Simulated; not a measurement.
# Ti2H: properties of a relaxed candidate, part 2 of 3

This session takes a relaxed cell of Ti2H and sets out to compute bands, density of states and charges, tighten the relaxation and test it by its phonons.

DFT PBE, scalar-relativistic, plane waves, PAW.

## Step 4: Relaxing to 0.001 eV/Å, on the response runs' mesh and smearing

The input, input.yaml:

```yaml
crystal:
  lattice:
    - [2.7798311, 0.0, 0.0]
    - [0.0, 2.7798311, 0.0]
    - [0.0, 0.0, 4.7043012]
  atoms:
    - { symbol: Ti, position: [0.0, 0.0, 0.312544] }
    - { symbol: Ti, position: [0.5, 0.5, 0.832489] }
    - { symbol: H, position: [0.5, 0.5, 0.252996] }
basis:
  ecutwfc: 420
kpoints:
  mp_grid: { grid: [16, 16, 10] }
hamiltonian:
  xc: pbe
scf:
  occupations: { method: fermi_dirac, width: 0.15 }
output:
  forces: true
  stress: true
  eigenvalues: true
relax:
  adjacent_minimum: "off"
  f_tol: 0.001
  max_steps: 60
  cell: { stress_tol: 0.01 }
```

Command:

```sh
> dft run input.yaml --threads 1 --pin off --max-ram 3072MiB --backend cpu --events-out ev --progress --plain --runs-dir out
```

Standard output:

```text
Warning: RAYON_NUM_THREADS=1 ignored (pool sized by the plan → 1); use --threads N
Engine: dft, x86_64-unknown-linux-gnu
Pseudopotentials: kind: paw
Pseudopotential: Ti, paw, valence charge 12, recommended cutoff 420 eV (normal), Ti.paw
Pseudopotential: H, paw, valence charge 1, recommended cutoff 420 eV (normal), H.paw
Functional definition: PBE
  parameter kappa = 0.804
  parameter beta = 0.06672455060314922
  exchange = pbe_x(kappa = kappa, mu = beta*pi^2/3)
  correlation = pbe_c(beta = beta)
Crystal: 3 atoms, lattice volume = 36.352 Å³
Basis set: ecut = 420 eV, 715 PW (Γ), exchange–correlation on 40×40×64 points (8 copies of the dense FFT grid, shifted against one another)
Bands: 17, of which v1, the nominal top of the filled ones, is band 13 counted from 1 (12 counted from 0)
Symmetry: 8 space group operations
Space group: P4mm (ITA 99), of the structure as read, at distance tolerance 3.3e-5 Å
k-points: 270 of 2560 (time reversal used)
Non-local potential: Ti, projectors of the file, l = 0: 3, l = 1: 2, l = 2: 3, l = 3: 1
Non-local potential: H, projectors of the file, l = 0: 2, l = 1: 1
PAW form: soft (Blöchl's): semilocal exchange-correlation on the pseudo side does not see the compensation charge
PAW one-centre angular grid: Ti, 590 points (default); XC on 64 Gauss nodes
PAW one-centre angular grid: H, 110 points (default); XC on 64 Gauss nodes
Initial density: superposition of atomic densities (neutral atoms: chi_scale 0, normalization atom), corrected by the library's trained network
Initial wavefunctions: pseudopotential atomic-orbital guess
Functional: x = pbe(κ = 0.804, μ = 0.2195149727645171), c = pbe(β = 0.06672455060314922)
SCF iter   1: F=—  HF=-5015.921090 eV  |F-HF|=—  |Δ(HF+E_count)|=         —  Δρ=2.12e-2  dr2=4.12e-1  ethr=1.77e-3  ⟨swp⟩=4.1  Hψ=18279  notcnv=0
preconditioner: auto → none  [metal: Δε(μ)=0.004 eV  Ē_g=4.008 eV  σ=0.150 eV  W_gap=0.01  n_scr=6 (ndim 8)  ℏωp=18.5 eV  f_vac=0.000  D(μ)=3.43/eV (n_scr^D=38)  sad-step TF]
SCF iter   2: F=—  HF=-5015.916534 eV  |F-HF|=—  |Δ(HF+E_count)|=   4.56e-3  Δρ=1.96e-2  dr2=3.43e-1  ethr=1.65e-3  ⟨swp⟩=1.0  Hψ=6750  notcnv=0
SCF iter   3: F=—  HF=-5015.896911 eV  |F-HF|=—  |Δ(HF+E_count)|=   1.96e-2  Δρ=4.39e-3  dr2=9.98e-3  ethr=1.37e-3  ⟨swp⟩=2.1  Hψ=5763  notcnv=0
SCF iter   4: F=—  HF=-5015.897326 eV  |F-HF|=—  |Δ(HF+E_count)|=   4.15e-4  Δρ=2.27e-3  dr2=4.86e-3  ethr=3.99e-5  ⟨swp⟩=2.1  Hψ=6180  notcnv=0
SCF iter   5: F=—  HF=-5015.896449 eV  |F-HF|=—  |Δ(HF+E_count)|=   8.77e-4  Δρ=9.38e-4  dr2=1.00e-3  ethr=1.94e-5  ⟨swp⟩=2.1  Hψ=6739  notcnv=0
SCF iter   6: F=—  HF=-5015.896223 eV  |F-HF|=—  |Δ(HF+E_count)|=   2.26e-4  Δρ=2.00e-4  dr2=1.91e-5  ethr=4.01e-6  ⟨swp⟩=2.0  Hψ=5842  notcnv=0
SCF iter   7: F=—  HF=-5015.896115 eV  |F-HF|=—  |Δ(HF+E_count)|=   1.08e-4  Δρ=4.94e-5  dr2=8.20e-7  ethr=7.65e-8  ⟨swp⟩=2.0  Hψ=5622  notcnv=0
SCF iter   8: F=-5015.896115 eV  HF=-5015.896115 eV  |F-HF|=1.64e-9  |Δ(HF+E_count)|=   1.49e-7  Δρ=8.82e-6  dr2=1.74e-8  ethr=4.00e-10  ⟨swp⟩=5.2  Hψ=18446  notcnv=0
SCF 1 converged in 8 iterations: F = -5015.896115 eV  dr2 = 1.74e-8
relax step   1: F+E_penalty+E_count = -5015.89611522 eV  Δ(F+E_penalty+E_count) = +0.000e0 eV  max|allowed force component| = 6.430e-2 eV/Å  Δτ_max = 0.0000 Å  P = +0.460 GPa  Ω = 36.352 Å³  (8 SCF iters, dr2 threshold 1.00e-7 eV, accepted)
Crystal: 3 atoms, lattice volume = 36.406 Å³
Initial density: handed on by an earlier stage of this run
Initial wavefunctions: those handed on with the density
iter 1 solved again at ethr=5.56e-5 eV; its pass at ethr=3.10e-3 eV (dr2=1.39e-2 eV) is discarded
SCF iter   1: F=—  HF=-5015.900376 eV  |F-HF|=—  |Δ(HF+E_count)|=         —  Δρ=3.54e-3  dr2=1.38e-2  ethr=5.56e-5  ⟨swp⟩=1.0  Hψ=25673  notcnv=0
preconditioner: auto → none  [metal: Δε(μ)=0.002 eV  Ē_g=3.987 eV  σ=0.150 eV  W_gap=0.00  n_scr=6 (ndim 8)  ℏωp=18.5 eV  f_vac=0.000  D(μ)=3.52/eV (n_scr^D=46)]
SCF iter   2: F=—  HF=-5015.899020 eV  |F-HF|=—  |Δ(HF+E_count)|=   1.36e-3  Δρ=2.22e-3  dr2=7.62e-3  ethr=5.50e-5  ⟨swp⟩=2.1  Hψ=6619  notcnv=0
SCF iter   3: F=—  HF=-5015.897204 eV  |F-HF|=—  |Δ(HF+E_count)|=   1.82e-3  Δρ=7.07e-4  dr2=7.59e-5  ethr=3.05e-5  ⟨swp⟩=2.0  Hψ=5875  notcnv=0
SCF iter   4: F=—  HF=-5015.897094 eV  |F-HF|=—  |Δ(HF+E_count)|=   1.10e-4  Δρ=1.93e-4  dr2=3.74e-6  ethr=3.04e-7  ⟨swp⟩=2.3  Hψ=7501  notcnv=0
iter 5 did not close the SCF: its close was put off for the readings that it lacked (scf_convergence_deferred on its scf_iter line)
SCF iter   5: F=-5015.897097 eV  HF=-5015.897097 eV  |F-HF|=8.65e-8  |Δ(HF+E_count)|=   2.33e-6  Δρ=2.00e-5  dr2=1.27e-7  ethr=1.49e-8  ⟨swp⟩=2.0  Hψ=7551  notcnv=0
SCF iter   6: F=-5015.897097 eV  HF=-5015.897097 eV  |F-HF|=3.44e-9  |Δ(HF+E_count)|=   1.57e-8  Δρ=5.14e-6  dr2=6.32e-9  ethr=5.07e-10  ⟨swp⟩=2.2  Hψ=17522  notcnv=0
SCF 2 converged in 6 iterations: F = -5015.897097 eV  dr2 = 6.32e-9
relax step   2: F+E_penalty+E_count = -5015.89709674 eV  Δ(F+E_penalty+E_count) = -9.815e-4 eV  max|allowed force component| = 1.448e-2 eV/Å  Δτ_max = 0.0158 Å  P = +0.021 GPa  Ω = 36.406 Å³  energy of the carried Pulay correction = -2.450e-5 eV  (6 SCF iters, dr2 threshold 3.00e-7 eV, accepted)
Crystal: 3 atoms, lattice volume = 36.436 Å³
iter 1 solved again at ethr=1.62e-6 eV; its pass at ethr=3.10e-3 eV (dr2=4.04e-4 eV) is discarded
SCF iter   1: F=—  HF=-5015.897328 eV  |F-HF|=—  |Δ(HF+E_count)|=         —  Δρ=6.04e-4  dr2=3.97e-4  ethr=1.62e-6  ⟨swp⟩=1.0  Hψ=25190  notcnv=0
preconditioner: auto → none  [metal: Δε(μ)=0.003 eV  Ē_g=3.987 eV  σ=0.150 eV  W_gap=0.01  n_scr=6 (ndim 8)  ℏωp=18.5 eV  f_vac=0.000  D(μ)=3.53/eV (n_scr^D=46)]
SCF iter   2: F=—  HF=-5015.897290 eV  |F-HF|=—  |Δ(HF+E_count)|=   3.87e-5  Δρ=3.78e-4  dr2=2.15e-4  ethr=1.59e-6  ⟨swp⟩=2.1  Hψ=6606  notcnv=0
SCF iter   3: F=—  HF=-5015.897238 eV  |F-HF|=—  |Δ(HF+E_count)|=   5.16e-5  Δρ=1.24e-4  dr2=2.42e-6  ethr=8.61e-7  ⟨swp⟩=2.0  Hψ=5873  notcnv=0
SCF iter   4: F=—  HF=-5015.897127 eV  |F-HF|=—  |Δ(HF+E_count)|=   1.11e-4  Δρ=3.41e-5  dr2=1.27e-7  ethr=9.70e-9  ⟨swp⟩=2.7  Hψ=7620  notcnv=0
iter 5 did not close the SCF: its close was put off for the readings that it lacked (scf_convergence_deferred on its scf_iter line)
SCF iter   5: F=-5015.897127 eV  HF=-5015.897127 eV  |F-HF|=3.26e-9  |Δ(HF+E_count)|=   7.04e-8  Δρ=3.62e-6  dr2=4.99e-9  ethr=5.09e-10  ⟨swp⟩=2.0  Hψ=7715  notcnv=0
SCF iter   6: F=-5015.897127 eV  HF=-5015.897127 eV  |F-HF|=4.55e-11  |Δ(HF+E_count)|=  4.87e-10  Δρ=9.96e-7  dr2=1.65e-10  ethr=1.99e-11  ⟨swp⟩=2.1  Hψ=14760  notcnv=0
SCF 3 converged in 6 iterations: F = -5015.897127 eV  dr2 = 1.65e-10
relax step   3: F+E_penalty+E_count = -5015.89712682 eV  Δ(F+E_penalty+E_count) = -3.008e-5 eV  max|allowed force component| = 3.582e-3 eV/Å  Δτ_max = 0.0034 Å  P = -0.040 GPa  Ω = 36.436 Å³  energy of the carried Pulay correction = -3.821e-5 eV  (6 SCF iters, dr2 threshold 1.31e-8 eV, accepted)
Crystal: 3 atoms, lattice volume = 36.413 Å³
iter 1 solved again at ethr=1.65e-7 eV; its pass at ethr=3.10e-3 eV (dr2=4.12e-5 eV) is discarded
SCF iter   1: F=—  HF=-5015.897271 eV  |F-HF|=—  |Δ(HF+E_count)|=         —  Δρ=2.43e-4  dr2=4.10e-5  ethr=1.65e-7  ⟨swp⟩=2.1  Hψ=28409  notcnv=0
preconditioner: auto → none  [metal: Δε(μ)=0.002 eV  Ē_g=3.991 eV  σ=0.150 eV  W_gap=0.00  n_scr=6 (ndim 8)  ℏωp=18.5 eV  f_vac=0.000  D(μ)=3.52/eV (n_scr^D=46)]
SCF iter   2: F=—  HF=-5015.897160 eV  |F-HF|=—  |Δ(HF+E_count)|=   1.12e-4  Δρ=1.40e-4  dr2=2.04e-5  ethr=1.64e-7  ⟨swp⟩=2.0  Hψ=6711  notcnv=0
SCF iter   3: F=—  HF=-5015.897155 eV  |F-HF|=—  |Δ(HF+E_count)|=   4.82e-6  Δρ=7.31e-5  dr2=8.25e-7  ethr=8.17e-8  ⟨swp⟩=2.1  Hψ=6067  notcnv=0
SCF iter   4: F=—  HF=-5015.897153 eV  |F-HF|=—  |Δ(HF+E_count)|=   2.05e-6  Δρ=1.68e-5  dr2=3.56e-8  ethr=3.30e-9  ⟨swp⟩=1.8  Hψ=5699  notcnv=0
iter 5 did not close the SCF: its close was put off for the readings that it lacked (scf_convergence_deferred on its scf_iter line)
SCF iter   5: F=-5015.897153 eV  HF=-5015.897153 eV  |F-HF|=6.73e-11  |Δ(HF+E_count)|=   1.28e-8  Δρ=2.04e-6  dr2=7.47e-10  ethr=1.42e-10  ⟨swp⟩=2.7  Hψ=7525  notcnv=0
SCF iter   6: F=-5015.897153 eV  HF=-5015.897153 eV  |F-HF|=5.37e-11  |Δ(HF+E_count)|=  1.38e-10  Δρ=4.84e-7  dr2=9.34e-11  ethr=2.99e-12  ⟨swp⟩=1.9  Hψ=14009  notcnv=0
SCF 4 converged in 6 iterations: F = -5015.897153 eV  dr2 = 9.34e-11
relax step   4: F+E_penalty+E_count = -5015.89715265 eV  Δ(F+E_penalty+E_count) = -2.583e-5 eV  max|allowed force component| = 2.584e-3 eV/Å  Δτ_max = 0.0021 Å  P = +0.039 GPa  Ω = 36.413 Å³  energy of the carried Pulay correction = -2.777e-5 eV  (6 SCF iters, dr2 threshold 1.92e-8 eV, accepted)
Crystal: 3 atoms, lattice volume = 36.416 Å³
iter 1 solved again at ethr=2.22e-8 eV; its pass at ethr=3.10e-3 eV (dr2=5.55e-6 eV) is discarded
SCF iter   1: F=—  HF=-5015.897268 eV  |F-HF|=—  |Δ(HF+E_count)|=         —  Δρ=1.35e-4  dr2=5.68e-6  ethr=2.22e-8  ⟨swp⟩=2.0  Hψ=28977  notcnv=0
preconditioner: auto → none  [metal: Δε(μ)=0.002 eV  Ē_g=3.989 eV  σ=0.150 eV  W_gap=0.00  n_scr=6 (ndim 8)  ℏωp=18.5 eV  f_vac=0.000  D(μ)=3.52/eV (n_scr^D=46)]
SCF iter   2: F=—  HF=-5015.897158 eV  |F-HF|=—  |Δ(HF+E_count)|=   1.10e-4  Δρ=6.45e-5  dr2=2.26e-6  ethr=2.22e-8  ⟨swp⟩=2.2  Hψ=6537  notcnv=0
SCF iter   3: F=—  HF=-5015.897158 eV  |F-HF|=—  |Δ(HF+E_count)|=   3.61e-7  Δρ=3.98e-5  dr2=3.30e-7  ethr=9.03e-9  ⟨swp⟩=2.1  Hψ=6504  notcnv=0
SCF iter   4: F=—  HF=-5015.897158 eV  |F-HF|=—  |Δ(HF+E_count)|=   1.45e-9  Δρ=1.49e-5  dr2=3.20e-8  ethr=1.32e-9  ⟨swp⟩=2.1  Hψ=5646  notcnv=0
iter 5 did not close the SCF: its close was put off for the readings that it lacked (scf_convergence_deferred on its scf_iter line)
SCF iter   5: F=-5015.897158 eV  HF=-5015.897158 eV  |F-HF|=4.67e-10  |Δ(HF+E_count)|=   4.80e-9  Δρ=3.42e-6  dr2=1.35e-9  ethr=1.28e-10  ⟨swp⟩=2.5  Hψ=5688  notcnv=0
SCF iter   6: F=-5015.897158 eV  HF=-5015.897158 eV  |F-HF|=1.27e-11  |Δ(HF+E_count)|=  6.06e-10  Δρ=4.73e-7  dr2=5.41e-11  ethr=5.41e-12  ⟨swp⟩=2.0  Hψ=13933  notcnv=0
SCF 5 converged in 6 iterations: F = -5015.897158 eV  dr2 = 5.41e-11
relax step   5: F+E_penalty+E_count = -5015.89715788 eV  Δ(F+E_penalty+E_count) = -5.226e-6 eV  max|allowed force component| = 3.191e-4 eV/Å  Δτ_max = 0.0014 Å  P = +0.022 GPa  Ω = 36.416 Å³  energy of the carried Pulay correction = -2.887e-5 eV  (6 SCF iters, dr2 threshold 6.83e-9 eV, accepted)
Crystal: 3 atoms, lattice volume = 36.422 Å³
iter 1 solved again at ethr=5.73e-9 eV; its pass at ethr=3.10e-3 eV (dr2=1.43e-6 eV) is discarded
SCF iter   1: F=—  HF=-5015.897266 eV  |F-HF|=—  |Δ(HF+E_count)|=         —  Δρ=7.32e-5  dr2=1.55e-6  ethr=5.73e-9  ⟨swp⟩=2.1  Hψ=28990  notcnv=0
preconditioner: auto → none  [metal: Δε(μ)=0.003 eV  Ē_g=3.988 eV  σ=0.150 eV  W_gap=0.00  n_scr=6 (ndim 8)  ℏωp=18.5 eV  f_vac=0.000  D(μ)=3.53/eV (n_scr^D=46)]
SCF iter   2: F=—  HF=-5015.897156 eV  |F-HF|=—  |Δ(HF+E_count)|=   1.09e-4  Δρ=3.11e-5  dr2=1.35e-7  ethr=5.73e-9  ⟨swp⟩=2.2  Hψ=6105  notcnv=0
SCF iter   3: F=—  HF=-5015.897156 eV  |F-HF|=—  |Δ(HF+E_count)|=   1.89e-8  Δρ=1.15e-5  dr2=4.22e-8  ethr=5.40e-10  ⟨swp⟩=2.1  Hψ=6057  notcnv=0
SCF iter   4: F=—  HF=-5015.897156 eV  |F-HF|=—  |Δ(HF+E_count)|=   2.31e-9  Δρ=3.36e-6  dr2=9.44e-9  ethr=1.69e-10  ⟨swp⟩=2.0  Hψ=5969  notcnv=0
iter 5 did not close the SCF: its close was put off for the readings that it lacked (scf_convergence_deferred on its scf_iter line)
SCF iter   5: F=-5015.897156 eV  HF=-5015.897156 eV  |F-HF|=4.27e-10  |Δ(HF+E_count)|=   1.62e-9  Δρ=1.24e-6  dr2=7.12e-10  ethr=3.77e-11  ⟨swp⟩=2.1  Hψ=6726  notcnv=0
SCF iter   6: F=-5015.897156 eV  HF=-5015.897156 eV  |F-HF|=7.28e-12  |Δ(HF+E_count)|=  9.28e-11  Δρ=3.15e-7  dr2=2.51e-11  ethr=2.85e-12  ⟨swp⟩=2.0  Hψ=13734  notcnv=0
SCF 6 converged in 6 iterations: F = -5015.897156 eV  dr2 = 2.51e-11
relax step   6: F+E_penalty+E_count = -5015.89715650 eV  Δ(F+E_penalty+E_count) = +1.385e-6 eV  max|allowed force component| = 4.645e-4 eV/Å  Δτ_max = 0.0006 Å  P = -0.002 GPa  Ω = 36.422 Å³  energy of the carried Pulay correction = -3.191e-5 eV  (6 SCF iters, dr2 threshold 2.52e-9 eV, accepted)
Initial wavefunctions: pseudopotential atomic-orbital guess (no wavefunctions were taken with the density)
iter 1 solved again at ethr=4.02e-9 eV; its pass at ethr=3.10e-3 eV (dr2=1.01e-6 eV) is discarded
SCF iter   1: F=—  HF=-5015.897287 eV  |F-HF|=—  |Δ(HF+E_count)|=         —  Δρ=8.71e-5  dr2=6.33e-8  ethr=4.02e-9  ⟨swp⟩=2.8  Hψ=30772  notcnv=0
SCF iter   2: F=—  HF=-5015.897183 eV  |F-HF|=—  |Δ(HF+E_count)|=   1.04e-4  Δρ=4.35e-5  dr2=1.60e-8  ethr=2.53e-10  ⟨swp⟩=2.0  Hψ=8265  notcnv=0
SCF iter   3: F=—  HF=-5015.897185 eV  |F-HF|=—  |Δ(HF+E_count)|=   1.71e-6  Δρ=3.70e-6  dr2=5.50e-9  ethr=6.42e-11  ⟨swp⟩=2.0  Hψ=5798  notcnv=0
SCF iter   4: F=—  HF=-5015.897185 eV  |F-HF|=—  |Δ(HF+E_count)|=   7.55e-9  Δρ=1.08e-6  dr2=7.34e-10  ethr=2.20e-11  ⟨swp⟩=2.1  Hψ=6274  notcnv=0
SCF iter   5: F=—  HF=-5015.897185 eV  |F-HF|=—  |Δ(HF+E_count)|=  2.59e-10  Δρ=3.58e-7  dr2=4.49e-11  ethr=2.94e-12  ⟨swp⟩=2.0  Hψ=5910  notcnv=0
SCF iter   6: F=—  HF=-5015.897185 eV  |F-HF|=—  |Δ(HF+E_count)|=  1.00e-11  Δρ=1.26e-7  dr2=5.74e-12  ethr=1.00e-12  ⟨swp⟩=1.0  Hψ=4590  notcnv=0
SCF iter   7: F=-5015.897185 eV  HF=-5015.897185 eV  |F-HF|=1.82e-12  |Δ(HF+E_count)|=  9.09e-13  Δρ=1.89e-8  dr2=6.05e-14  ethr=1.00e-12  ⟨swp⟩=4.0  Hψ=15391  notcnv=0
SCF 7 converged in 7 iterations: F = -5015.897185 eV  dr2 = 6.05e-14
relax step   7: F+E_penalty+E_count = -5015.89718482 eV  Δ(F+E_penalty+E_count) = -2.833e-5 eV  max|allowed force component| = 4.553e-4 eV/Å  Δτ_max = 0.0000 Å  P = -0.002 GPa  Ω = 36.422 Å³  stress off target by 4.40e-3 GPa  SCF on the basis re-selected at this cell (its energy is not comparable with the rows above)  (7 SCF iters)
basis re-selected at this cell: Δ(F+E_penalty+E_count) = -2.833e-5 eV, ΔP = -0.000 GPa vs the last step (what re-selecting the basis moved, of the pressure what is left beyond the Pulay correction that the steps carried, after the strain that the cell walked since its last selection, with what the two solves' SCF thresholds leave and, on support functions, any second-order correction that the steps lacked; it is no measure of the basis error at this ecutwfc). This SCF's stress stands 4.40e-3 GPa from its target on what of the cell is left free (relax.cell.stress_tol is 1.00e-2 GPa) and its largest allowed force component is 4.55e-4 eV/Å (relax.f_tol is 1.00e-3 eV/Å): within both
SCF converged after 7 iterations
Free energy (F): -5015.897185 eV
Harris-Foulkes:  -5015.897185 eV  (|F-HF|=1.82e-12)
Internal energy: -5015.642225 eV  (E = F + TS)
E sigma→0 (E₀):  -5015.769705 eV
Entropy (-TS):   -0.254960 eV (-84.987 meV/atom)
Fermi energy:    13.052904 eV
--- Per-component energies (eV) ---
  E_band       = -316.451669
  E_kinetic    = 560.538809
  E_local      = -1652.986553  (includes V_loc(G=0)·N_el)
  E_nonlocal   = 18.031871
  E_hartree    = 678.869007
  E_xc         = -204.825896
  E_vxc        = -256.768240  (∫ρ·V_xc dr)
  E_paw        = -2096.118726  (= ΣΔE_a)
  E_vpaw       = -343.004614  (= ΣTr[D̂ρ^β])
  E_aug_tail   = -0.000957  (compensation charges beyond the density's cutoff)
  E_ewald      = -2319.149780
  E_smearing   = -0.254960  (= −TS)
  E_closure    = 0.000000  (closes the sum)
  Σ components = -5015.897185   (vs F -5015.897185, Δ=0.00e0)
--- Forces (eV/Å), atoms counted from 1 ---
  atom   1  Ti    -0.00000000     0.00000000    -0.00009598
  atom   2  Ti     0.00000000     0.00000000    -0.00035868
  atom   3  H      0.00000000     0.00000000     0.00045560
  max |Σ_I F_I| component: 9.40e-7 eV/Å
--- Stress (GPa, compression-positive) ---
       -0.004398      -0.000000      -0.000000
       -0.000000      -0.004398      -0.000000
       -0.000000      -0.000000       0.001644
  P = ⅓ Tr σ = -0.0024 GPa (-0.024 kbar)
--- Band table (eV; the first three rows and the last of 270) ---
  k-point 0: bands = ["-43.6323", "-43.5360", "-20.0730", "-19.6495", "-19.6495", "-19.5748", "-19.5319", "-19.5319", "4.3563", "9.2937", "11.4948", "13.0083", "13.2790", "14.3668", "14.4231", "14.4231", "16.0455"]
  k-point 1: bands = ["-43.6303", "-43.5380", "-20.0622", "-19.6470", "-19.6470", "-19.5866", "-19.5345", "-19.5345", "4.4057", "9.2759", "11.5242", "12.9669", "13.1546", "14.3001", "14.4634", "14.4634", "16.0552"]
  k-point 2: bands = ["-43.6245", "-43.5439", "-20.0310", "-19.6397", "-19.6397", "-19.6207", "-19.5418", "-19.5418", "4.5420", "9.2103", "11.6101", "12.8502", "12.8953", "14.1030", "14.5824", "14.5824", "16.0828"]
  k-point 269: bands = ["-43.4684", "-43.4319", "-20.0819", "-20.0819", "-20.0135", "-20.0135", "-19.7622", "-19.6499", "6.5738", "11.3251", "12.5206", "12.5206", "12.9790", "12.9790", "14.4497", "15.0402", "17.2306"]
--- Relaxed structure (6 steps of the walk, 6 accepted, 1 SCFs on fresh bases) ---
  F+E_penalty+E_count = -5015.89718482 eV   max|allowed force component| = 4.553e-4 eV/Å   (the final SCF, on the basis selected at the relaxed cell)
  cell:  # Å, volume = 36.4222 Å³
    - [2.788371791120159, 5.050467766561533e-36, 1.4868577104757154e-32]
    - [5.050467766561533e-36, 2.788371791120159, 0.0]
    - [2.5162055750869754e-32, 0.0, 4.684521622213299]
  atoms:
    - { symbol: Ti, position: [-1.2239866785734272e-33, 0.0, 0.31461468845755947] }
    - { symbol: Ti, position: [0.5, 0.5, 0.8293314703042269] }
    - { symbol: H, position: [0.5, 0.5, 0.2540828412382136] }
```

Run time: 87 s. Hardware: 1 thread of Intel Xeon Platinum 8488C (Sapphire Rapids), shared host; peak memory 0.51 GiB.

Step by step:

| step | E - E(step 1) (eV/cell) | largest force component (eV/Å) | pressure (GPa) | volume (Å³) |
| --- | --- | --- | --- | --- |
| 1 | 0.0000 | 0.0643 | 0.46 | 36.35 |
| 2 | -0.0010 | 0.0145 | 0.02 | 36.41 |
| 3 | -0.0010 | 0.0036 | -0.04 | 36.44 |
| 4 | -0.0010 | 0.0026 | 0.04 | 36.41 |
| 5 | -0.0010 | 0.0003 | 0.02 | 36.42 |
| 6 | -0.0010 | 0.0005 | 0.00 | 36.42 |
| 7 | -0.0011 | 0.0005 | 0.00 | 36.42 |

Step 1 is the start. Step 7 repeats the geometry before it on a plane-wave basis chosen anew for that cell, so its energy need not be comparable with the rows above.

|  | before | after | change |
| --- | --- | --- | --- |
| a (Å) | 2.780 | 2.788 | +0.3 % |
| b (Å) | 2.780 | 2.788 | +0.3 % |
| c (Å) | 4.704 | 4.685 | -0.4 % |
| volume (Å³/atom) | 12.12 | 12.14 | +0.2 % |
| shortest distance (Å) | 1.978 | 1.990 | +0.6 % |
| space group (0.01 Å) | P4mm | P4mm | same |

Forces and stress were held to the start's 8 operations: a distortion of lower symmetry was not tested.

(Continued in part 3 of 3.)
